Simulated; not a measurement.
# LaPb3 (AuCu3 type): Hubbard U from linear response, part 3 of 4

Aim: compute U for the open shells of LaPb3 (AuCu3 type) from the response of their occupations, under several protocols, and apply it.

DFT with U by linear response, scalar-relativistic, plane waves, PAW. Earlier steps stand in the parts before.

### Step 4. r²SCAN, self-consistent, started from U = 0, 2×2×2 q-mesh, all-electron orthogonalised atomic projectors

The input, input.yaml:

```yaml
crystal:
  lattice:
    - [4.9059984847, 0.0, 0.0]
    - [0.0, 4.9059984847, 0.0]
    - [0.0, 0.0, 4.9059984847]
  atoms:
    - { symbol: La, position: [0.0, 0.0, 0.0] }
    - { symbol: Pb, position: [0.0, 0.5, 0.5] }
    - { symbol: Pb, position: [0.5, 0.5, 0.0] }
    - { symbol: Pb, position: [0.5, 0.0, 0.5] }
basis:
  ecutwfc: 500
  ecutrho_ratio: 4
kpoints:
  mp_grid: { grid: [6, 6, 6] }
hamiltonian:
  xc: r2scan
  hubbard:
    sites: [{ species: La, l: f, u_eff: self-consistent }]
    lr: { qmesh: [2, 2, 2], max_cycles: 8 }
scf:
  occupations: { method: gaussian, width: 0.05 }
output:
  forces: true
  stress: true
  eigenvalues: true
  populations: true
  hubbard: { sites: [{ species: La, l: f }] }
  dos: { projected: true, de: 0.02 }
  write_density: true
  write_potential: true
  elf: true
  volumetric_format: npy
```

Command:

```console
> dft run input.yaml --threads 4 --pin off --max-ram 6144MiB --backend cpu --events-out ev --progress --plain --runs-dir out
```

What it wrote:

```text
Warning: output.stress: scf.convergence.dr2_threshold = 1e-7 eV (the SCF's general default) is looser than the 4e-10 eV advised for a printed stress (1e-10 eV for each atom of the cell: 4). What an SCF threshold leaves in a stress goes as its square root, and in the free energy as the threshold itself, and one threshold admits the most on a small cell: of the crystals measured, under no hybrid functional and no lock of the moments, on runs that ended without the residual-converged pass, on stresses that held no estimate of that error, the worst erred by over 100 MPa in a component at 1e-7 eV an atom and by under 5 at 1e-10. Set scf.convergence.dr2_threshold to 4e-10 eV or tighter. The threshold is an SCF's pass mark: one that does not reach it within its budget of iterations ends unconverged, or closes short of it on a stop that the run arms, and scf.convergence.dr2_threshold's page says what that costs each kind of run
Warning: RAYON_NUM_THREADS=4 ignored (pool sized by the plan → 4); use --threads N
La: projections on atomic orbitals take those of the free atom [Kr 4d10] 4f0 5s2 5p6 5d1 6s2, of charge +0.00 (hamiltonian.pseudopotentials.projection_atoms); the dataset's partial waves leave at most 1.9e-5 of an orbital's norm unspanned inside its sphere
Pb: projections on atomic orbitals take those of the free atom [Xe 4f14] 5d10 6s2 6p2, of charge +0.00 (hamiltonian.pseudopotentials.projection_atoms); the dataset's partial waves leave at most 2.1e-5 of an orbital's norm unspanned inside its sphere
Engine: dft, x86_64-unknown-linux-gnu
Pseudopotentials: kind: paw
Pseudopotential: La, paw, valence charge 11, recommended cutoff 500 eV (meta_gga), La.paw
Pseudopotential: Pb, paw, valence charge 14, recommended cutoff 500 eV (meta_gga), Pb.paw
Functional definition: r2SCAN
  parameter k0 = 0.174
  parameter k1 = 0.065
  parameter a1 = 4.9479
  exchange = r2scan_x(k0 = k0, k1 = k1, a1 = a1)
  correlation = r2scan_c
davidson cushion auto → on  (block headroom 5 < Hubbard manifold empty extent 7; pin scf.eigensolver.cushion to override)
LR-U cycle 1: input U_eff = [0.000] eV
Crystal: 4 atoms, lattice volume = 118.082 Å³
Basis set: ecut = 500 eV, 2969 PW (Γ), exchange–correlation on 144×144×144 points (64 copies of the dense FFT grid, shifted against one another)
Bands: 32, of which v1, the nominal top of the filled ones, is band 27 counted from 1 (26 counted from 0)
Symmetry: 48 space group operations
Space group: Pm-3m (ITA 221), of the structure as read, at distance tolerance 4.9e-5 Å
k-points: 20 of 216
Non-local potential: La, projectors of the file, l = 0: 3, l = 1: 2, l = 2: 2, l = 3: 3
Non-local potential: Pb, projectors of the file, l = 0: 2, l = 1: 2, l = 2: 2, l = 3: 2
PAW form: soft (Blöchl's): semilocal exchange-correlation on the pseudo side does not see the compensation charge
PAW frozen core: La, regenerated for the run's functional (the file was generated under x = pbe(κ = 0.804, μ = 0.2195149727645171), c = pbe(β = 0.06672455060314922))
PAW frozen core: Pb, regenerated for the run's functional (the file was generated under x = pbe(κ = 0.804, μ = 0.2195149727645171), c = pbe(β = 0.06672455060314922))
PAW one-centre angular grid: La, 974 points (default); XC on 160 Gauss nodes
PAW one-centre angular grid: Pb, 590 points (default); XC on 160 Gauss nodes
Initial density: superposition of atomic densities (chi_scale 0.1, normalization cell, long waves kept (reshape's long-wave potential 0.00 eV rms))
Initial wavefunctions: pseudopotential atomic-orbital guess
Functional: x = r2scan, c = r2scan; τ floored in thin density (d = 2e-4 eV/Å³)
iter 1 solved again at ethr=4.25e-2 eV; its pass at ethr=1.00e-1 eV (dr2=2.25e1 eV) is discarded
SCF iter   1: F=—  HF=-42032.032947 eV  |F-HF|=—  |Δ(HF+E_count)|=         —  Δρ=7.93e-2  dr2=2.22e1  dr2_τ=1.27e-1  ethr=4.25e-2  ⟨swp⟩=2.0  Hψ=3212  notcnv=0
preconditioner: auto → Kerker (q_TF=auto, 2.387 Å⁻¹)  [metal: Δε(μ)=0.024 eV  Ē_g=12.620 eV  σ=0.050 eV  W_gap=0.27  n_scr=26 (ndim 8)  ℏωp=24.4 eV  f_vac=0.000  D(μ)=8.39/eV (n_scr^D=80)]
iter 2 solved again at ethr=3.40e-3 eV; its pass at ethr=4.19e-2 eV (dr2=1.80e0 eV) is discarded
SCF iter   2: F=—  HF=-42029.847725 eV  |F-HF|=—  |Δ(HF+E_count)|=    2.19e0  Δρ=3.47e-2  dr2=1.65e0  dr2_τ=2.11e-1  ethr=3.40e-3  ⟨swp⟩=5.8  Hψ=3427  notcnv=0  defer=3
eigensolver tolerance schedule: the retry pair's looser diagonalisation over-reported the residual by 0.09 of it (diagonalisation noise at 0.10 of the residual, at the tolerance the schedule requests for it); recorded, not acted on — ethr = c·dr2/N_el stays at c = 1.0e-1
SCF iter   3: F=—  HF=-42029.659970 eV  |F-HF|=—  |Δ(HF+E_count)|=   1.88e-1  Δρ=2.25e-2  dr2=8.60e-1  dr2_τ=7.69e-3  ethr=3.11e-3  ⟨swp⟩=3.9  Hψ=1514  notcnv=0  defer=6
SCF iter   4: F=—  HF=-42029.469882 eV  |F-HF|=—  |Δ(HF+E_count)|=   1.90e-1  Δρ=1.02e-2  dr2=2.19e-1  dr2_τ=3.37e-3  ethr=1.62e-3  ⟨swp⟩=6.5  Hψ=2037  notcnv=0  defer=6
SCF iter   5: F=—  HF=-42029.442741 eV  |F-HF|=—  |Δ(HF+E_count)|=   2.71e-2  Δρ=2.75e-3  dr2=2.05e-2  dr2_τ=1.23e-4  ethr=4.12e-4  ⟨swp⟩=5.3  Hψ=1669  notcnv=0  defer=20
SCF iter   6: F=—  HF=-42029.443211 eV  |F-HF|=—  |Δ(HF+E_count)|=   4.70e-4  Δρ=5.69e-4  dr2=5.55e-4  dr2_τ=4.04e-5  ethr=3.86e-5  ⟨swp⟩=5.7  Hψ=2049  notcnv=0
SCF iter   7: F=—  HF=-42029.443530 eV  |F-HF|=—  |Δ(HF+E_count)|=   3.20e-4  Δρ=4.50e-4  dr2=3.24e-4  dr2_τ=1.20e-6  ethr=1.05e-6  ⟨swp⟩=4.0  Hψ=1804  notcnv=0
SCF iter   8: F=—  HF=-42029.443461 eV  |F-HF|=—  |Δ(HF+E_count)|=   6.89e-5  Δρ=2.16e-4  dr2=9.38e-5  dr2_τ=4.34e-7  ethr=6.11e-7  ⟨swp⟩=2.6  Hψ=1388  notcnv=0
[... 6 lines left out ...]
SCF 1 converged in 14 iterations: F = -42029.443443 eV  dr2 = 3.70e-12
NSCF: frozen V_eff on 20 k-points
NSCF: frozen V_eff on 80 k-points
DFPT response loops at q = (0, 0, -0.5) (fractional): preconditioner auto → Kerker (q_TF=auto, 2.387 Å⁻¹) (partly filled bands, converged f_vac=0.000); β = 1.00, the filter's whole step (`scf.mixing.beta` (0.50) is not read by the response loops under this deck's `scf.mixing.preconditioner`; to damp them name `kerker` or `kerker_dos`, under which they read `scf.mixing.beta`, and type it under 1.00, their step now; both keys bind the ground state too); Broyden in place of MSR1
NSCF: frozen V_eff on 80 k-points
DFPT response loops at q = (0, -0.5, -0.5) (fractional): mixed as the last ones told, above
NSCF: frozen V_eff on 20 k-points
DFPT response loops at q = (0, 0, 0) (fractional): mixed as the last ones told, above
NSCF: frozen V_eff on 40 k-points
DFPT response loops at q = (-0.5, -0.5, -0.5) (fractional): mixed as the last ones told, above
LR-U cycle 1: largest |computed − input| of the U and V asked for = 3.8597 eV
LR-U cycle 2: input U_eff = [3.860] eV
Initial density: handed on by an earlier stage of this run
Initial wavefunctions: pseudopotential atomic-orbital guess (no wavefunctions were taken with the density)
[... 2 lines left out ...]
eigensolver tolerance schedule calibrated: the retry pair's looser diagonalisation under-reported the residual by θ = 0.34 (0.10/decade); ethr = c·dr2/N_el runs at the constant in force after the calibration composes with the one it found (an armed cap, an earlier calibration), c = 9.4e-2
preconditioner: auto → Resta (q_TF=auto, 2.387 Å⁻¹)  ε∞=3.4  [insulator: Δε(μ)=0.168 eV  Ē_g=15.896 eV  σ=0.050 eV  W_gap=0.86  n_scr=26 (ndim 8)  ℏωp=24.4 eV  f_vac=0.000  D(μ)=2.18/eV (n_scr^D=18)  ε∞_Penn≈3.4]
[... 10 lines left out ...]
SCF 2 converged in 10 iterations: F = -42029.189306 eV  dr2 = 3.00e-13
NSCF: frozen V_eff on 20 k-points
NSCF: frozen V_eff on 80 k-points
DFPT response loops at q = (0, 0, -0.5) (fractional): mixed as the last ones told, above
NSCF: frozen V_eff on 80 k-points
DFPT response loops at q = (0, -0.5, -0.5) (fractional): mixed as the last ones told, above
NSCF: frozen V_eff on 20 k-points
DFPT response loops at q = (0, 0, 0) (fractional): mixed as the last ones told, above
NSCF: frozen V_eff on 40 k-points
DFPT response loops at q = (-0.5, -0.5, -0.5) (fractional): mixed as the last ones told, above
LR-U cycle 2: largest |computed − input| of the U and V asked for = 1.2818 eV
LR-U cycle 3: input U_eff = [2.578] eV
[... 2 lines left out ...]
preconditioner: auto → Resta (q_TF=auto, 2.387 Å⁻¹)  ε∞=3.4  [insulator: Δε(μ)=0.134 eV  Ē_g=15.666 eV  σ=0.050 eV  W_gap=0.77  n_scr=26 (ndim 8)  ℏωp=24.4 eV  f_vac=0.000  D(μ)=2.02/eV (n_scr^D=6)  ε∞_Penn≈3.4]
[... 2 lines left out ...]
eigensolver tolerance schedule: the retry pair's looser diagonalisation over-reported the residual by 0.10 of it (diagonalisation noise at 0.12 of the residual, at the tolerance the schedule requests for it); recorded, not acted on — ethr = c·dr2/N_el stays at c = 1.0e-1
[... 6 lines left out ...]
SCF 3 converged in 8 iterations: F = -42029.252796 eV  dr2 = 1.27e-12
NSCF: frozen V_eff on 20 k-points
NSCF: frozen V_eff on 80 k-points
DFPT response loops at q = (0, 0, -0.5) (fractional): mixed as the last ones told, above
NSCF: frozen V_eff on 80 k-points
DFPT response loops at q = (0, -0.5, -0.5) (fractional): mixed as the last ones told, above
NSCF: frozen V_eff on 20 k-points
DFPT response loops at q = (0, 0, 0) (fractional): mixed as the last ones told, above
NSCF: frozen V_eff on 40 k-points
DFPT response loops at q = (-0.5, -0.5, -0.5) (fractional): mixed as the last ones told, above
LR-U cycle 3: largest |computed − input| of the U and V asked for = 0.4255 eV
LR-U cycle 4: input U_eff = [3.003] eV
[... 2 lines left out ...]
preconditioner: auto → Resta (q_TF=auto, 2.387 Å⁻¹)  ε∞=3.4  [insulator: Δε(μ)=0.152 eV  Ē_g=15.756 eV  σ=0.050 eV  W_gap=0.81  n_scr=26 (ndim 8)  ℏωp=24.4 eV  f_vac=0.000  D(μ)=2.13/eV (n_scr^D=6)  ε∞_Penn≈3.4]
[... 8 lines left out ...]
SCF 4 converged in 8 iterations: F = -42029.229933 eV  dr2 = 1.83e-12
NSCF: frozen V_eff on 20 k-points
NSCF: frozen V_eff on 80 k-points
DFPT response loops at q = (0, 0, -0.5) (fractional): mixed as the last ones told, above
NSCF: frozen V_eff on 80 k-points
DFPT response loops at q = (0, -0.5, -0.5) (fractional): mixed as the last ones told, above
NSCF: frozen V_eff on 20 k-points
DFPT response loops at q = (0, 0, 0) (fractional): mixed as the last ones told, above
NSCF: frozen V_eff on 40 k-points
DFPT response loops at q = (-0.5, -0.5, -0.5) (fractional): mixed as the last ones told, above
LR-U cycle 4: largest |computed − input| of the U and V asked for = 0.1456 eV
LR-U cycle 5: input U_eff = [2.858] eV
[... 2 lines left out ...]
preconditioner: auto → Resta (q_TF=auto, 2.387 Å⁻¹)  ε∞=3.4  [insulator: Δε(μ)=0.146 eV  Ē_g=15.727 eV  σ=0.050 eV  W_gap=0.79  n_scr=26 (ndim 8)  ℏωp=24.4 eV  f_vac=0.000  D(μ)=2.10/eV (n_scr^D=6)  ε∞_Penn≈3.4]
[... 8 lines left out ...]
SCF 5 converged in 8 iterations: F = -42029.237538 eV  dr2 = 9.40e-13
NSCF: frozen V_eff on 20 k-points
NSCF: frozen V_eff on 80 k-points
DFPT response loops at q = (0, 0, -0.5) (fractional): mixed as the last ones told, above
NSCF: frozen V_eff on 80 k-points
DFPT response loops at q = (0, -0.5, -0.5) (fractional): mixed as the last ones told, above
NSCF: frozen V_eff on 20 k-points
DFPT response loops at q = (0, 0, 0) (fractional): mixed as the last ones told, above
NSCF: frozen V_eff on 40 k-points
DFPT response loops at q = (-0.5, -0.5, -0.5) (fractional): mixed as the last ones told, above
LR-U cycle 5: largest |computed − input| of the U and V asked for = 0.0494 eV
LR-U cycle 6: input U_eff = [2.907] eV
[... 2 lines left out ...]
preconditioner: auto → Resta (q_TF=auto, 2.387 Å⁻¹)  ε∞=3.4  [insulator: Δε(μ)=0.148 eV  Ē_g=15.737 eV  σ=0.050 eV  W_gap=0.80  n_scr=26 (ndim 8)  ℏωp=24.4 eV  f_vac=0.000  D(μ)=2.11/eV (n_scr^D=6)  ε∞_Penn≈3.4]
[... 7 lines left out ...]
SCF 6 converged in 7 iterations: F = -42029.234931 eV  dr2 = 1.88e-12
NSCF: frozen V_eff on 20 k-points
NSCF: frozen V_eff on 80 k-points
DFPT response loops at q = (0, 0, -0.5) (fractional): mixed as the last ones told, above
NSCF: frozen V_eff on 80 k-points
DFPT response loops at q = (0, -0.5, -0.5) (fractional): mixed as the last ones told, above
NSCF: frozen V_eff on 20 k-points
DFPT response loops at q = (0, 0, 0) (fractional): mixed as the last ones told, above
NSCF: frozen V_eff on 40 k-points
DFPT response loops at q = (-0.5, -0.5, -0.5) (fractional): mixed as the last ones told, above
LR-U cycle 6: largest |computed − input| of the U and V asked for = 0.0168 eV
LR-U cycle 7: input U_eff = [2.890] eV
[... 2 lines left out ...]
preconditioner: auto → Resta (q_TF=auto, 2.387 Å⁻¹)  ε∞=3.4  [insulator: Δε(μ)=0.148 eV  Ē_g=15.733 eV  σ=0.050 eV  W_gap=0.80  n_scr=26 (ndim 8)  ℏωp=24.4 eV  f_vac=0.000  D(μ)=2.10/eV (n_scr^D=6)  ε∞_Penn≈3.4]
[... 4 lines left out ...]
SCF iter   5: F=—  HF=-42029.235816 eV  |F-HF|=—  |Δ(HF+E_count)|=  7.28e-11  Δρ=2.44e-7  dr2=6.83e-11  dr2_τ=6.16e-12  ethr=1.00e-12  ⟨swp⟩=4.5  Hψ=1809  notcnv=0
SCF iter   6: F=-42029.235816 eV  HF=-42029.235816 eV  |F-HF|=0.00e0  |Δ(HF+E_count)|=  1.46e-11  Δρ=6.10e-8  dr2=5.27e-12  dr2_τ=1.15e-13  ethr=1.00e-12  ⟨swp⟩=2.0  Hψ=1311  notcnv=0
SCF 7 converged in 6 iterations: F = -42029.235816 eV  dr2 = 5.27e-12
NSCF: frozen V_eff on 20 k-points
NSCF: frozen V_eff on 80 k-points
DFPT response loops at q = (0, 0, -0.5) (fractional): mixed as the last ones told, above
NSCF: frozen V_eff on 80 k-points
DFPT response loops at q = (0, -0.5, -0.5) (fractional): mixed as the last ones told, above
NSCF: frozen V_eff on 20 k-points
DFPT response loops at q = (0, 0, 0) (fractional): mixed as the last ones told, above
NSCF: frozen V_eff on 40 k-points
DFPT response loops at q = (-0.5, -0.5, -0.5) (fractional): mixed as the last ones told, above
LR-U cycle 7: largest |computed − input| of the U and V asked for = 0.0057 eV
LR-U result after 7 cycle(s), on the 2×2×2 q mesh at shift [0, 0, 0]:
  orbit [0]: n₀ = 0.1062, χ₀ = -0.0486 eV⁻¹, χ = -0.0426 eV⁻¹, U = 2.896 eV (written back: yes)
  q = [0.0000, 0.0000, 0.0000], weight 0.1250: sites [0] shifted on 20 pairs of k-points with 32 bands, 4 passes, the loops' stops and last bands leave some 8.9e-6 eV⁻¹ in χ
  q = [0.0000, 0.0000, -0.5000], weight 0.3750: sites [0] shifted on 40 pairs of k-points with 32 bands, 5 passes, the loops' stops and last bands leave some 4.8e-6 eV⁻¹ in χ
  q = [0.0000, -0.5000, -0.5000], weight 0.3750: sites [0] shifted on 40 pairs of k-points with 32 bands, 4 passes, the loops' stops and last bands leave some 6.6e-6 eV⁻¹ in χ
  q = [-0.5000, -0.5000, -0.5000], weight 0.1250: sites [0] shifted on 20 pairs of k-points with 32 bands, 4 passes, the loops' stops and last bands leave some 6.0e-6 eV⁻¹ in χ
SCF iter   1: F=—  HF=-42031.151537 eV  |F-HF|=—  |Δ(HF+E_count)|=         —  Δρ=4.13e-2  dr2=8.03e0  dr2_τ=5.62e-2  ethr=3.10e-3  ⟨swp⟩=5.3  Hψ=2472  notcnv=0
preconditioner: auto → Resta (q_TF=auto, 2.387 Å⁻¹)  ε∞=4.1  [insulator: Δε(μ)=0.058 eV  Ē_g=13.814 eV  σ=0.050 eV  W_gap=0.59  n_scr=26 (ndim 8)  ℏωp=24.4 eV  f_vac=0.000  D(μ)=4.05/eV (n_scr^D=26)  ε∞_Penn≈4.1]
SCF iter   2: F=—  HF=-42029.226899 eV  |F-HF|=—  |Δ(HF+E_count)|=    1.92e0  Δρ=1.55e-2  dr2=5.10e-1  dr2_τ=3.50e-2  ethr=3.10e-3  ⟨swp⟩=5.0  Hψ=1655  notcnv=0  defer=18
SCF iter   3: F=—  HF=-42029.231934 eV  |F-HF|=—  |Δ(HF+E_count)|=   5.03e-3  Δρ=6.93e-3  dr2=7.17e-2  dr2_τ=3.50e-3  ethr=9.62e-4  ⟨swp⟩=4.7  Hψ=1336  notcnv=0  defer=21
SCF iter   4: F=—  HF=-42029.233948 eV  |F-HF|=—  |Δ(HF+E_count)|=   2.01e-3  Δρ=1.31e-3  dr2=2.26e-3  dr2_τ=7.41e-5  ethr=1.35e-4  ⟨swp⟩=4.8  Hψ=1405  notcnv=0  defer=21
SCF iter   5: F=—  HF=-42029.235250 eV  |F-HF|=—  |Δ(HF+E_count)|=   1.30e-3  Δρ=4.41e-4  dr2=3.27e-4  dr2_τ=2.70e-6  ethr=4.26e-6  ⟨swp⟩=2.0  Hψ=1107  notcnv=0  defer=21
SCF iter   6: F=—  HF=-42029.235499 eV  |F-HF|=—  |Δ(HF+E_count)|=   2.49e-4  Δρ=8.86e-5  dr2=9.45e-6  dr2_τ=1.19e-7  ethr=6.17e-7  ⟨swp⟩=2.2  Hψ=1122  notcnv=0  defer=21
SCF iter   7: F=—  HF=-42029.235514 eV  |F-HF|=—  |Δ(HF+E_count)|=   1.50e-5  Δρ=1.95e-5  dr2=5.39e-7  dr2_τ=7.63e-9  ethr=1.78e-8  ⟨swp⟩=2.0  Hψ=1136  notcnv=0  defer=21
SCF iter   8: F=-42029.235515 eV  HF=-42029.235515 eV  |F-HF|=1.36e-8  |Δ(HF+E_count)|=   3.43e-7  Δρ=5.96e-6  dr2=3.30e-8  dr2_τ=1.73e-9  ethr=1.89e-10  ⟨swp⟩=20.4  Hψ=6143  notcnv=0
SCF 8 converged in 8 iterations: F = -42029.235515 eV  dr2 = 3.30e-8
  Residual-converged pass: ⟨swp⟩=1.0  Hψ=720  notcnv=0  max |occ|·‖R‖ = 7.0e-9 eV (tolerance 1.0e-8 eV)  dr2=3.30e-8  dr2_τ=1.73e-9  dr2_onsite=1.45e-8  max |Δocc| = 4.8e-10
SCF converged after 8 iterations
Free energy (F): -42029.235515 eV
Harris-Foulkes:  -42029.235515 eV  (|F-HF|=1.36e-8)
Internal energy: -42029.232885 eV  (E = F + TS)
E sigma→0 (E₀):  -42029.234200 eV
Entropy (-TS):   -0.002630 eV (-0.657 meV/atom)
Fermi energy:    12.302316 eV
--- Per-component energies (eV) ---
  E_band       = -126.561416
  E_kinetic    = 1063.760070
  E_local      = -3307.651093  (includes V_loc(G=0)·N_el)
  E_nonlocal   = 1143.488299
  E_hartree    = 1316.444188
  E_xc         = -756.736102
  E_vxc        = -596.702681  (∫ρ·V_xc dr)
  E_hubbard    = 0.152318  (on-site DFT+U / exact-exchange correction)
  E_vhub       = 0.150966  (the Hubbard potential's part of the band-sum identity)
  E_paw        = -36744.204460  (= ΣΔE_a)
  E_vpaw       = -1102.980077  (= ΣTr[D̂ρ^β])
  E_aug_tail   = 0.000059  (compensation charges beyond the density's cutoff)
  E_vtau       = 40.477729  (kinetic-family band-sum trace: ∫τ·v_τ [+ j·A + Jᵃ·Aᵃ] dr)
  E_ewald      = -4747.451181
  E_core_change = 2.965020  (= ΣΔE_core)
  E_smearing   = -0.002630  (= −TS)
  E_closure    = -0.000000  (closes the sum)
  Σ components = -42029.235515   (vs F -42029.235515, Δ=0.00e0)
--- Forces (eV/Å), atoms counted from 1 ---
  atom   1  La    -0.00000000     0.00000000     0.00000000
  atom   2  Pb     0.00000000    -0.00000000     0.00000000
  atom   3  Pb     0.00000000    -0.00000000    -0.00000000
  atom   4  Pb     0.00000000    -0.00000000     0.00000000
  max |Σ_I F_I| component: 3.20e-28 eV/Å
--- Stress (GPa, compression-positive) ---
        1.819554       0.000000       0.000000
        0.000000       1.819554       0.000000
        0.000000       0.000000       1.819554
  P = ⅓ Tr σ = 1.8196 GPa (18.196 kbar)
--- Band table (eV; the first three rows and the last of 20) ---
  k-point 0: bands = ["-22.3294", "-5.6127", "-5.6127", "-5.6127", "-5.5775", "-5.5775", "-5.5775", "-5.5572", "-5.4033", "-5.4033", "-5.3088", "-5.3088", "-5.3088", "-5.2560", "-5.2560", "-5.0967", "-5.0901", "-5.0901", "-5.0901", "0.4823", "5.0445", "5.0445", "9.5948", "9.5948", "9.5948", "13.4536", "13.4536", "13.4536", "13.8853", "13.8853", "13.9185", "13.9185"]
  k-point 1: bands = ["-22.3285", "-5.7467", "-5.7243", "-5.7243", "-5.5720", "-5.5137", "-5.5137", "-5.4889", "-5.3838", "-5.3636", "-5.3143", "-5.2556", "-5.2545", "-5.2259", "-5.2259", "-5.1198", "-5.1198", "-5.1126", "-5.0901", "0.6971", "4.5359", "5.1152", "9.6171", "9.6171", "10.0482", "12.0019", "12.7091", "12.7091", "13.9326", "14.0417", "14.7698", "14.7698"]
  k-point 2: bands = ["-22.3268", "-5.8935", "-5.8364", "-5.8364", "-5.5603", "-5.4302", "-5.4302", "-5.4287", "-5.3346", "-5.3330", "-5.3259", "-5.2556", "-5.2457", "-5.2115", "-5.2115", "-5.1538", "-5.0947", "-5.0947", "-5.0901", "1.2915", "3.4801", "5.2731", "9.6151", "9.6151", "10.8002", "11.0884", "12.3353", "12.3353", "13.9617", "14.1469", "14.8633", "15.1548"]
  k-point 19: bands = ["-22.3216", "-5.6773", "-5.6773", "-5.6773", "-5.4740", "-5.4740", "-5.4740", "-5.4476", "-5.4229", "-5.4229", "-5.4229", "-5.2972", "-5.2972", "-5.2972", "-5.2658", "-5.2658", "-5.1091", "-5.1091", "-5.1091", "3.4160", "3.4160", "3.4160", "7.6519", "9.3260", "9.3260", "9.3260", "14.9692", "14.9692", "14.9692", "15.0145", "15.0145", "15.1822"]
Occupation matrices written to <dir>
--- Löwdin populations: 4 sites ---
  site symbol       q [e]
     0     La     10.7828
     1     Pb     14.0330
     2     Pb     14.0330
     3     Pb     14.0330
  spilling = 0.002232 (of n_electrons = 53.000000)
--- Occupation matrices: 1 shell (run DFT+U table (all-electron-ortho-atomic); ε = 4.67e-3) ---
  La0 f_4F: site group Oh (m-3m)
  La0 f_4F -      Tr n = 0.0531  λ = 0.005 0.005 0.005 0.005 0.011 0.011 0.011  [4× z3 0.25 (T1u 0.75) T1u(0.75) | 3× z(x2-y2) 0.33 (T2u 1.00) T2u(1.00)]
  Tr n, λ and their labels are of the run-group-symmetrised matrices; stabiliser: 96 of 96 elements of G0×{1,Θ} (closed), max defect 4.3e-17 at τ = 9.9e-4
```

Run time: 4.4 min. Hardware: 4 threads of AMD EPYC 7B13 (Zen 3), shared host; peak memory 1.5 GiB.

Result: volume 29.520 Å³/atom, pressure 1.82 GPa, metallic.

U = χ0⁻¹ − χ⁻¹ is taken from the full response matrices; their on-site elements and the result:

```csv
shell on atoms,occupation in the state that responds,χ0 (1/eV),χ (1/eV),U (eV)
La 1,0.11,-0.0486,-0.0426,2.90
```

It took 7 cycles of U.

Counts of states by energy window, in eV from the Fermi level:

```csv
from,to,total,Pb 6p,La 5d,Pb 6s
-7,-6,0.00,0.00,0.00,0.00
-6,-5,0.00,0.00,0.00,0.00
-5,-4,0.04,0.03,0.00,0.00
-4,-3,1.57,1.17,0.19,0.07
-3,-2,3.29,2.34,0.68,0.11
-2,-1,2.42,1.53,0.61,0.17
-1,0,1.77,1.04,0.45,0.15
0,1,2.29,1.27,0.58,0.22
```

Below -7 eV the file holds 4.6 more states, down to its end at -10 eV.

(Continued in part 4 of 4.)
